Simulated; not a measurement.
Working through a geometry optimisation of H8N2Si2, SMILES N[SiH2]N[SiH3]

With the program, Python API.

Notebook, run cell by cell (the value of a cell's last expression is shown):

In [1]:
```python
import itertools
import warnings

import dft as az
from ase.data import atomic_numbers, covalent_radii
import numpy as np
```

In [2]:
```python
BASIS = "cc-pVDZ"
FUNCTIONAL = "r2scan"
```

In [3]:
```python
warnings.simplefilter("ignore", az.DeckWarning)

geometry_ang = [
    ("N", (-1.4452, 1.448, 0.5956)),
    ("Si", (-0.9058, 0.162, -0.2691)),
    ("N", (0.6251, 0.2283, 0.3242)),
    ("Si", (1.5887, -1.1233, -0.1857)),
    ("H", (-2.3647, 1.7878, 0.1447)),
    ("H", (-0.8346, 2.2684, 0.4342)),
    ("H", (-1.6155, -1.0305, 0.1665)),
    ("H", (-0.9118, 0.5099, -1.7089)),
    ("H", (0.595, 0.2335, 1.3918)),
    ("H", (0.8755, -2.3535, 0.38)),
    ("H", (2.8661, -1.0294, 0.4053)),
    ("H", (1.6041, -1.1563, -1.6445)),
]
molecule = az.Crystal.molecule()
for symbol, xyz in geometry_ang:
    molecule = molecule.atom(symbol, xyz)
```

In [4]:
```python
calc = (
    molecule.calculation()
    .basis(gaussian=BASIS)
    .functional(FUNCTIONAL)
)
symbols = [site.symbol for site in molecule.cartesian_sites]
start = np.array([site.position_ang for site in molecule.cartesian_sites], dtype=float)
report = calc.relax(force_tolerance=0.02, max_steps=100).run().report
end = np.array(report["positions_ang"])
```

In [5]:
```python
print(f"E = {report['free_energy_ev']:.6f} eV = {report['free_energy_ev'] / 27.211386246:.7f} Ha")
print("converged:", report["converged"], " doubts:", report["published_state_doubts"] or "none")
```
```text
E = -18863.884112 eV = -693.2349547 Ha
converged: True  doubts: none
```

In [6]:
```python
# pairs closer than 1.2 times the sum of covalent radii, before or after
radius = [covalent_radii[atomic_numbers[s]] for s in symbols]
span = lambda where, i, j: np.linalg.norm(where[i] - where[j])
bonded = [(i, j) for i, j in itertools.combinations(range(len(symbols)), 2) if min(span(start, i, j), span(end, i, j)) < 1.2 * (radius[i] + radius[j])]
print("pair        before    after (A)")
for i, j in bonded:
    print(f"{symbols[i]}{i}-{symbols[j]}{j}".ljust(10), f"{span(start, i, j):8.4f} {span(end, i, j):8.4f}")
```
```text
pair        before    after (A)
N0-Si1       1.6409   1.7461
N0-H4        1.0790   1.0184
N0-H5        1.0353   1.0188
Si1-N2       1.6432   1.7504
Si1-H6       1.4545   1.5015
Si1-H7       1.4812   1.5026
N2-Si3       1.7365   1.7544
N2-H8        1.0680   1.0210
Si3-H9       1.5304   1.5030
Si3-H10      1.4106   1.5005
Si3-H11      1.4593   1.4948
```

In [7]:
```python
charges = report["charge_distribution"]
print("dipole moment", round(4.803205 * float(np.linalg.norm(charges["dipole_moment_e_ang"])), 3), "D")
print("Mulliken:", [(s, round(q, 3)) for s, q in zip(symbols, charges["mulliken_charges_e"])])
```
```text
dipole moment 1.535 D
Mulliken: [('N', -0.324), ('Si', 0.476), ('N', -0.45), ('Si', 0.361), ('H', 0.113), ('H', 0.108), ('H', -0.098), ('H', -0.106), ('H', 0.133), ('H', -0.079), ('H', -0.074), ('H', -0.062)]
```

Reading the output:
- Total energies depend on the basis set; only differences at equal settings carry meaning.
- The end point is the stationary point reached from this start; no frequency run checks that it is a minimum, and the basis set is modest.
- Hardware and time: 85 s on 1 thread of Arm Neoverse V2, on a shared host, peak memory 0.25 GiB.
